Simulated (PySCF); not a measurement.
**C₇H₈FP: runs on many settings**

Aim: see how C₇H₈FP (`CPc1ccc(F)cc1`) answers to the choice of functional, basis, grid and SCF options.

The runs use PySCF 2.14.0, with density-fitted response routines of our own; the level of theory stands in each step. All values are computed, except where a source is named. Atoms count from 0, in the outputs and in this text.

## 1. The molecule as given

17 atoms, charge 0, multiplicity 1; geometry from: GFN2-xTB.

Bonds of the start (Å): C0–P1 1.86, P1–C2 1.83, C2–C3 1.39, C3–C4 1.38, C4–C5 1.38, C5–F6 1.35, C5–C7 1.38, C7–C8 1.38, C8–C2 1.39, C0–H9 1.09, C0–H10 1.09, C0–H11 1.09, P1–H12 1.40, C3–H13 1.08, C4–H14 1.08, C7–H15 1.08, C8–H16 1.08.

## 2. Nuclear shieldings: PBE0/pcSseg-1

What the job is given:

```
{"job": {"kind": "nmr", "xc": "PBE0", "basis": "pcSseg-1"}, "charge": 0, "multiplicity": 1}
C      2.687048     0.022390    -0.460161
P      1.912969    -0.881523     0.964281
C      0.185896    -0.324236     0.712221
C     -0.135156     0.996269     1.015151
C     -1.427258     1.461699     0.867422
C     -2.400560     0.583016     0.425754
F     -3.665654     1.030249     0.276798
C     -2.116713    -0.738961     0.136684
C     -0.816892    -1.187331     0.285768
H      2.754054     1.081621    -0.217718
H      2.106751    -0.104548    -1.371959
H      3.694020    -0.363212    -0.605842
H      1.749225    -2.092912     0.279943
H      0.639129     1.662061     1.370378
H     -1.690308     2.483369     1.092791
H     -2.902913    -1.396455    -0.200266
H     -0.580636    -2.219467     0.068310
```

With the program's defaults for keys left out, this is: GIAO PBE0/pcSseg-1 NMR shielding, non-relativistic, gas phase.

Run with:

```console
$ OMP_NUM_THREADS=1 python probes_run.py task.json out
```

This one command runs all jobs of the session in turn.

What it wrote:

```text
coarse grid: 15272 points
cycle   1  E = -712.0209303009  dE =  1.425e+00  |g| = 5.318e-01  |ddm| = 4.044e+00
cycle   2  E = -711.9891059080  dE =  3.182e-02  |g| = 6.782e-01  |ddm| = 1.026e+00
cycle   3  E = -712.0780421721  dE = -8.894e-02  |g| = 1.031e-01  |ddm| = 5.928e-01
cycle   4  E = -712.0803759802  dE = -2.334e-03  |g| = 4.486e-02  |ddm| = 1.404e-01
cycle   5  E = -712.0808911995  dE = -5.152e-04  |g| = 1.188e-02  |ddm| = 5.445e-02
cycle   6  E = -712.0809243662  dE = -3.317e-05  |g| = 3.387e-03  |ddm| = 1.719e-02
cycle   7  E = -712.0809269397  dE = -2.573e-06  |g| = 9.344e-04  |ddm| = 4.561e-03
final grid: 144968 points
cycle   8  E = -712.1411205417  dE = -3.739e-05  |g| = 9.428e-03  |ddm| = 5.027e-02
cycle   9  E = -712.1411066375  dE =  1.390e-05  |g| = 1.265e-02  |ddm| = 2.082e-02
cycle  10  E = -712.1411419525  dE = -3.532e-05  |g| = 1.298e-03  |ddm| = 1.230e-02
cycle  11  E = -712.1411422311  dE = -2.786e-07  |g| = 2.766e-04  |ddm| = 1.431e-03
cycle  12  E = -712.1411422446  dE = -1.351e-08  |g| = 1.330e-04  |ddm| = 4.043e-04
cycle  13  E = -712.1411422491  dE = -4.486e-09  |g| = 3.805e-05  |ddm| = 1.723e-04
cycle  14  E = -712.1411422495  dE = -3.545e-10  |g| = 8.760e-06  |ddm| = 4.578e-05
converged SCF energy = -712.1411422495

GIAO shielding tensors (ppm)
atom      isotropic    diamagn.    paramagn.     s11        s22        s33       span
  0 C      173.657     252.231     -78.574    156.139    175.841    188.992     32.852
  1 P      396.110     966.589    -570.479    324.518    365.394    498.418    173.901
  2 C       44.048     266.542    -222.493    -43.065     -3.706    178.916    221.981
  3 C       48.150     254.138    -205.988    -60.701     34.572    170.580    231.281
  4 C       65.319     256.284    -190.965    -21.803     49.756    168.005    189.808
  5 C       14.358     255.626    -241.268    -70.173     28.304     84.943    155.116
  6 F      287.975     477.774    -189.798    208.103    300.386    355.437    147.334
  7 C       65.551     256.483    -190.933    -19.815     49.788    166.679    186.495
  8 C       47.863     253.597    -205.734    -54.436     43.443    154.580    209.016
  9 H       30.502      31.231      -0.729     25.942     29.217     36.347     10.405
 10 H       30.001      32.185      -2.184     25.344     29.329     35.330      9.986
 11 H       30.526      28.483       2.044     25.821     26.873     38.885     13.064
 12 H       27.510      30.981      -3.471     22.780     27.278     32.472      9.692
 13 H       24.128      32.979      -8.850     20.000     22.680     29.705      9.705
 14 H       24.381      29.755      -5.374     20.813     24.972     27.358      6.544
 15 H       24.473      29.740      -5.266     20.887     25.222     27.310      6.424
 16 H       23.898      33.435      -9.538     19.664     23.343     28.686      9.021
```

It took 36 s on 1 thread of Arm Neoverse V2, shared host; peak memory 0.88 GiB.

The references, computed at this level on geometries of the same kind, shield at (ppm): 1H TMS 31.72, 13C TMS 186.9, 19F CFCl3 170.9, 31P H3PO4 318.4. Their shielding less the atom's gives the shift. The references are single molecules in the gas phase, so shifts against H2O, NH3, PH3, H3PO4 or CFCl3 are not on the usual liquid scales and can be off by tens of ppm. Atoms listed in one row are averaged.

```csv
atoms,environment,σ (ppm),δ (ppm),δ scaled to CDCl3
C5,aromatic carbon bearing fluorine,14.4,172.6,166.5
C2,substituted aromatic carbon,44.0,142.9,137.5
"C3, C8",aromatic CH,48.0,138.9,133.7
"C4, C7",aromatic CH,65.4,121.5,116.7
C0,methyl carbon bonded to P,173.7,13.3,11.0
"H13, H16",hydrogen on an aromatic CH,24.01,7.70,7.37
"H14, H15",hydrogen on an aromatic CH,24.43,7.29,6.98
H12,hydrogen on a phosphorus bonded to 2 C,27.51,4.21,–
"H9, H10, H11",hydrogen on a methyl carbon bonded to P,30.34,1.37,1.40
P1,"phosphorus bonded to 2 C, H",396.1,-77.7,–
F6,aryl fluorine,288.0,-117.0,–
```

The scaled column applies a straight-line fit of computed shieldings to shifts measured in CDCl3, and one for carbons that bear F (root-mean-square error 0.16 ppm for H, 1.9 ppm for C).

Charges from the same density, by scheme (e):

```csv
atoms,Mulliken,IAO,Hirshfeld,ESP fit
C0,-0.50,-0.60,-0.16,-0.13
P1,0.33,0.37,0.11,-0.32
C2,-0.46,-0.20,-0.06,0.12
"C3, C8",-0.01,-0.14,-0.05,-0.11
"C4, C7",-0.13,-0.19,-0.06,-0.38
C5,0.32,0.29,0.09,0.44
F6,-0.29,-0.27,-0.09,-0.22
```

Mayer bond orders: C0–P1 0.99, P1–C2 0.95, C2–C3 1.40, C3–C4 1.44, C4–C5 1.42, C5–F6 0.89, C5–C7 1.43, C7–C8 1.42, C8–C2 1.42.

Ring of atoms C2, C3, C4, C5, C7, C8: NICS(0) -9.8, NICS(1) -11.1, NICS(1)zz -26.9 ppm (means of both faces).

The fields below are evaluated on a grid from the run's orbitals.

Frontier orbitals at PBE0/pcSseg-1, with the share of their density that lies nearest to each atom:

```csv
orbital,energy (eV),lies on
HOMO,-6.65,"P1 39 %; C2, C5 about 12 % each"
LUMO,-0.66,"C3, C7 about 20 % each; C4, C8 about 15 % each"
```

ELF in a plane through or near 8 of the atoms.

Ten even steps from '0' (0.00) to '9' (1.00):
```
0000000000000000000000000000
0000000000000000000000000000
0000000000000000000000000000
0000000000000000059810000000
0000000000001100299970000000
0000004998004521499950000000
0000006999103645579700000000
0000114999102568715304630000
0002886677102666669637861000
0007999427215761033467862000
0006999667336652047445751000
0001674222224785742620210000
0000000013301442834750000000
0000000059600687549998000000
0000000179601998219998000000
0000000024102998105983000000
0000000000000684000110000000
0000000000000000000000000000
0000000000000000000000000000
0000000000000000000000000000
```
The map spans 12.8 Å across and 9.8 Å up, centred on the molecule. Atoms in the plane (x, y in Å): C0 (-2.7, 0.3), C4 (1.7, 1.3), C5 (2.5, 0.2), C7 (2.0, -1.1), H9 (-2.6, 1.4), H11 (-3.8, 0.1), H14 (2.1, 2.3), H15 (2.6, -1.9).

log10 of the density (e/Å³) in the same plane.

Ten even steps from ' ' (-4.0) to '@' (1.8):
```
                                                        
                                                        
                              ......::....              
              ..........::::::::----==--::..            
          ..::::::::::::--------==++++==--::..          
        ..::--======----====++++++****++==--::..        
      ..::--==++++++======++++**********====----..      
    ..::--==++**##**====++++****######**++++++==--..    
    ..--==++****##**++==++********####****####++==::    
    ::--++**######**++++++****++++**%%@@######**==::    
    ::--==**********++++******++++**####******++==::    
    ..::--==++++++++++++++********####**++++====::..    
      ..::----==++++++==++**########%%**++==--::..      
        ....::--==++++====++********####**==::..        
          ..::--==========++****++++****++==::..        
            ..::::--------==++++==--======--..          
              ....::::::::--==----::::--::::            
                        ....::..........                
                                                        
                                                        
```
The map spans 12.8 Å across and 9.8 Å up, centred on the molecule. Atoms in the plane (x, y in Å): C0 (-2.7, 0.3), C4 (1.7, 1.3), C5 (2.5, 0.2), C7 (2.0, -1.1), H9 (-2.6, 1.4), H11 (-3.8, 0.1), H14 (2.1, 2.3), H15 (2.6, -1.9).

On the surface of density 0.002 e/bohr³ the electrostatic potential runs from -1.01 V near P1 to 1.05 V near H13.

## 3. Ultraviolet spectrum: PBE0/def2-SVPD

The job, as its differences from that of step 2:

```diff
@@ -1,2 +1,2 @@
-{"job": {"kind": "nmr", "xc": "PBE0", "basis": "pcSseg-1"}, "charge": 0, "multiplicity": 1}
+{"job": {"kind": "uv", "xc": "PBE0", "basis": "def2-SVPD", "nstates": 6, "ntriplets": 2}, "charge": 0, "multiplicity": 1}
 C      2.687048     0.022390    -0.460161
```

Method: TDDFT PBE0/def2-SVPD, vertical, gas phase, core orbitals frozen in the response.

What it wrote:

```text
coarse grid: 15272 points
cycle   1  E = -711.6962301252  dE =  1.348e+00  |g| = 4.976e-01  |ddm| = 9.466e+00
cycle   2  E = -711.6649818288  dE =  3.125e-02  |g| = 6.368e-01  |ddm| = 2.337e+00
cycle   3  E = -711.7493967575  dE = -8.441e-02  |g| = 1.009e-01  |ddm| = 1.222e+00
cycle   4  E = -711.7516981754  dE = -2.301e-03  |g| = 4.434e-02  |ddm| = 3.358e-01
cycle   5  E = -711.7522129870  dE = -5.148e-04  |g| = 1.137e-02  |ddm| = 1.313e-01
cycle   6  E = -711.7522443530  dE = -3.137e-05  |g| = 3.383e-03  |ddm| = 4.445e-02
cycle   7  E = -711.7522469967  dE = -2.644e-06  |g| = 8.130e-04  |ddm| = 9.780e-03
final grid: 144968 points
cycle   8  E = -711.8426152936  dE = -3.796e-05  |g| = 9.302e-03  |ddm| = 2.891e-01
cycle   9  E = -711.8425996968  dE =  1.560e-05  |g| = 1.264e-02  |ddm| = 4.873e-02
cycle  10  E = -711.8426366987  dE = -3.700e-05  |g| = 1.260e-03  |ddm| = 2.734e-02
cycle  11  E = -711.8426369894  dE = -2.907e-07  |g| = 2.824e-04  |ddm| = 2.761e-03
cycle  12  E = -711.8426370059  dE = -1.655e-08  |g| = 1.266e-04  |ddm| = 1.101e-03
cycle  13  E = -711.8426370100  dE = -4.062e-09  |g| = 4.204e-05  |ddm| = 3.984e-04
cycle  14  E = -711.8426370104  dE = -4.538e-10  |g| = 8.568e-06  |ddm| = 1.392e-04
converged SCF energy = -711.8426370104

Static polarisability (au): isotropic 106.707, principal 75.257 103.956 140.908

Singlet excitations
state   eV       nm        f      main configurations
  1   4.8861    253.7   0.00827   H->L 0.90, H-1->L+1 0.09
  2   5.2969    234.1   0.19724   H->L+1 0.91
  3   5.8682    211.3   0.00431   H-2->L 0.65, H-1->L+1 0.26
  4   6.0172    206.0   0.01689   H->L+2 0.91
  5   6.3215    196.1   0.00704   H-2->L+1 0.56, H-1->L 0.38
  6   6.3667    194.7   0.07959   H->L+3 0.89

Triplet excitations (Tamm-Dancoff, eV): 3.9289 4.2376
```

Run time: 60 s. Hardware: 1 thread of Arm Neoverse V2, shared host; peak memory 1 GiB.

Frontier orbitals and where they lie:

```csv
orbital,eV,atoms
HOMO−3,-9.67,"P1 22 %, C2 20 %, C0 16 %"
HOMO−2,-7.88,"P1 25 %, C2 19 %, C5 11 %"
HOMO−1,-7.83,"C4 20 %, C7 20 %, C8 20 %"
HOMO,-6.64,"P1 39 %, C2 13 %, C5 9 %"
LUMO,-0.71,"C3 20 %, C7 19 %, C4 16 %"
LUMO+1,-0.51,"C2 20 %, C5 18 %, C8 15 %"
LUMO+2,0.44,"P1 25 %, C0 15 %, H12 12 %"
```

With each of the 6 states as a Gaussian band of 0.4 eV half-width at 1/e, the curve within the window shown has maxima at 234 nm (ε 8,200), 196 nm (ε 3,900) L/(mol cm). Beyond the last state computed it falls off for lack of states. The curve at chosen wavelengths:

```csv
nm,ε (L/mol/cm)
186,2024
190,3115
194,3807
198,3849
202,3389
207,2708
211,2558
215,3015
219,4087
223,5539
227,6956
231,7910
235,8139
240,7402
244,6251
248,4912
252,3628
256,2542
260,1708
264,1109
268,702
273,386
277,236
281,143
285,85
289,51
```

Leading natural transition orbitals of singlet state 2: the hole lies on P1 52 %; C2 9 %; H12 7 %; the particle on C2, C5 about 22 % each; C8 11 %; C3, C4 about 6 % each.

Leading natural transition orbitals of singlet state 1: the hole lies on P1 40 %; C2, C5 about 12 % each; C8 6 %; the particle on C3, C4, C7 about 17 % each; C8 14 %; H13 6 %.

Further results of this job:

```csv
property,computed
dipole moment (D),1.52
polarisability (Å³),15.81
HOMO–LUMO gap (eV),5.92
−ε(HOMO) (eV),6.64
```

## 4. Nuclear shieldings: PBE0/3-21G

The job, as its differences from that of step 3:

```diff
@@ -1,2 +1,2 @@
-{"job": {"kind": "uv", "xc": "PBE0", "basis": "def2-SVPD", "nstates": 6, "ntriplets": 2}, "charge": 0, "multiplicity": 1}
+{"job": {"kind": "nmr", "xc": "PBE0", "basis": "3-21G", "pop": true}, "charge": 0, "multiplicity": 1}
 C      2.687048     0.022390    -0.460161
```

Method: GIAO PBE0/3-21G NMR shielding, non-relativistic, gas phase.

What it wrote:

```text
coarse grid: 15272 points
cycle   1  E = -708.3279197756  dE =  1.116e+00  |g| = 4.802e-01  |ddm| = 4.632e+00
cycle   2  E = -708.3026078309  dE =  2.531e-02  |g| = 6.218e-01  |ddm| = 1.249e+00
cycle   3  E = -708.3768870921  dE = -7.428e-02  |g| = 7.186e-02  |ddm| = 7.164e-01
cycle   4  E = -708.3779668262  dE = -1.080e-03  |g| = 3.734e-02  |ddm| = 1.331e-01
cycle   5  E = -708.3783377486  dE = -3.709e-04  |g| = 1.008e-02  |ddm| = 5.730e-02
cycle   6  E = -708.3783654162  dE = -2.767e-05  |g| = 1.576e-03  |ddm| = 1.707e-02
cycle   7  E = -708.3783659563  dE = -5.401e-07  |g| = 6.304e-04  |ddm| = 2.903e-03
final grid: 144968 points
cycle   8  E = -708.4254176986  dE = -3.673e-05  |g| = 8.186e-03  |ddm| = 2.697e-02
cycle   9  E = -708.4254097679  dE =  7.931e-06  |g| = 1.055e-02  |ddm| = 2.224e-02
cycle  10  E = -708.4254336370  dE = -2.387e-05  |g| = 9.689e-04  |ddm| = 1.369e-02
cycle  11  E = -708.4254338138  dE = -1.768e-07  |g| = 1.837e-04  |ddm| = 1.318e-03
cycle  12  E = -708.4254338199  dE = -6.039e-09  |g| = 1.153e-04  |ddm| = 3.809e-04
cycle  13  E = -708.4254338234  dE = -3.547e-09  |g| = 2.255e-05  |ddm| = 1.738e-04
cycle  14  E = -708.4254338236  dE = -1.435e-10  |g| = 5.788e-06  |ddm| = 3.380e-05
converged SCF energy = -708.4254338236

GIAO shielding tensors (ppm)
atom      isotropic    diamagn.    paramagn.     s11        s22        s33       span
  0 C      197.901     253.258     -55.357    183.441    199.588    210.674     27.233
  1 P      517.978     964.128    -446.150    450.005    494.645    609.284    159.279
  2 C       89.670     256.787    -167.117     19.508     52.841    196.660    177.152
  3 C       89.856     252.482    -162.626      2.503     77.332    189.734    187.231
  4 C      103.331     254.193    -150.862     30.514     89.380    190.098    159.583
  5 C       59.734     249.240    -189.506     -5.901     64.969    120.133    126.034
  6 F      313.037     462.320    -149.283    229.543    300.427    409.140    179.597
  7 C      103.529     254.473    -150.944     32.054     89.538    188.994    156.939
  8 C       89.811     252.739    -162.927      7.274     84.566    177.594    170.319
  9 H       31.980      30.626       1.353     27.222     30.623     38.094     10.872
 10 H       31.534      29.717       1.817     26.451     30.570     37.581     11.130
 11 H       31.972      31.585       0.388     27.035     28.175     40.708     13.673
 12 H       28.879      30.347      -1.468     23.384     28.517     34.736     11.351
 13 H       25.856      31.187      -5.331     21.769     25.481     30.320      8.551
 14 H       26.383      30.784      -4.401     23.264     27.787     28.097      4.833
 15 H       26.429      30.879      -4.449     23.248     27.758     28.282      5.035
 16 H       25.663      31.912      -6.248     21.453     26.048     29.489      8.036
```

Wall time 11 s (1 thread of Arm Neoverse V2, shared host); peak memory 0.59 GiB.

Key values: δ C5 149.8, C2 119.8, C3 119.7, C4 106.1, H13 7.51, H14 6.86 ppm (means over like atoms).

## 5. NMR shieldings: OPBE/pcSseg-1

The job, as its differences from that of step 4:

```diff
@@ -1,2 +1,2 @@
-{"job": {"kind": "nmr", "xc": "PBE0", "basis": "3-21G", "pop": true}, "charge": 0, "multiplicity": 1}
+{"job": {"kind": "nmr", "xc": "OPBE", "basis": "pcSseg-1", "pop": false, "scf": {"conv": 1e-11, "level_shift": 0.1}}, "charge": 0, "multiplicity": 1}
 C      2.687048     0.022390    -0.460161
```

Level: GIAO OPBE/pcSseg-1 NMR shielding, non-relativistic, gas phase.

What it wrote:

```text
final grid: 144968 points
cycle   1  E = -712.4243352592  dE =  1.108e+00  |g| = 5.537e-01  |ddm| = 4.070e+00
cycle   2  E = -712.3902782906  dE =  3.406e-02  |g| = 7.327e-01  |ddm| = 1.099e+00
cycle   3  E = -712.4880961746  dE = -9.782e-02  |g| = 1.019e-01  |ddm| = 5.160e-01
cycle   4  E = -712.4907971375  dE = -2.701e-03  |g| = 2.894e-02  |ddm| = 1.213e-01
cycle   5  E = -712.4909438414  dE = -1.467e-04  |g| = 1.124e-02  |ddm| = 4.333e-02
cycle   6  E = -712.4909684741  dE = -2.463e-05  |g| = 3.645e-03  |ddm| = 1.215e-02
cycle   7  E = -712.4909715938  dE = -3.120e-06  |g| = 1.305e-03  |ddm| = 5.060e-03
cycle   8  E = -712.4909719415  dE = -3.477e-07  |g| = 3.343e-04  |ddm| = 1.339e-03
cycle   9  E = -712.4909719699  dE = -2.839e-08  |g| = 8.498e-05  |ddm| = 4.060e-04
cycle  10  E = -712.4909719716  dE = -1.730e-09  |g| = 2.279e-05  |ddm| = 1.038e-04
cycle  11  E = -712.4909719717  dE = -6.139e-11  |g| = 1.742e-05  |ddm| = 4.075e-05
cycle  12  E = -712.4909719718  dE = -7.276e-11  |g| = 4.909e-06  |ddm| = 1.357e-05
cycle  13  E = -712.4909719718  dE = -3.638e-12  |g| = 1.508e-06  |ddm| = 4.874e-06
level shift removed, Fock matrix diagonalised once more
converged SCF energy = -712.4909719718

GIAO shielding tensors (ppm)
atom      isotropic    diamagn.    paramagn.     s11        s22        s33       span
  0 C      174.617     252.023     -77.406    158.491    176.414    188.946     30.455
  1 P      406.276     967.760    -561.485    342.553    372.289    503.985    161.432
  2 C       54.715     265.869    -211.154    -23.291     10.438    176.997    200.288
  3 C       57.040     251.834    -194.794    -42.325     43.714    169.732    212.058
  4 C       73.454     254.364    -180.910     -6.216     58.665    167.912    174.128
  5 C       23.742     255.375    -231.633    -47.476     33.897     84.804    132.280
  6 F      266.150     477.819    -211.670    182.632    271.671    344.146    161.514
  7 C       73.535     254.477    -180.942     -4.511     58.601    166.515    171.026
  8 C       56.364     251.403    -195.039    -36.736     52.118    153.711    190.447
  9 H       30.447      31.038      -0.592     25.959     29.168     36.212     10.254
 10 H       29.929      31.860      -1.931     25.323     29.196     35.269      9.947
 11 H       30.477      28.428       2.048     25.859     26.926     38.645     12.787
 12 H       27.413      30.699      -3.286     22.805     27.140     32.293      9.488
 13 H       24.125      33.123      -8.998     20.098     22.687     29.590      9.492
 14 H       24.454      30.218      -5.764     21.102     25.000     27.260      6.158
 15 H       24.535      30.183      -5.648     21.154     25.239     27.212      6.058
 16 H       23.908      33.535      -9.627     19.791     23.350     28.582      8.791
```

Run time: 40 s. Hardware: 1 thread of Arm Neoverse V2, shared host; peak memory 0.79 GiB.

This run: δ C5 163.8, C2 132.8, C3 130.8, C4 114.0, H13 7.66, H14 7.18 ppm (means over like atoms).

(Part 1 of 2 ends here.)
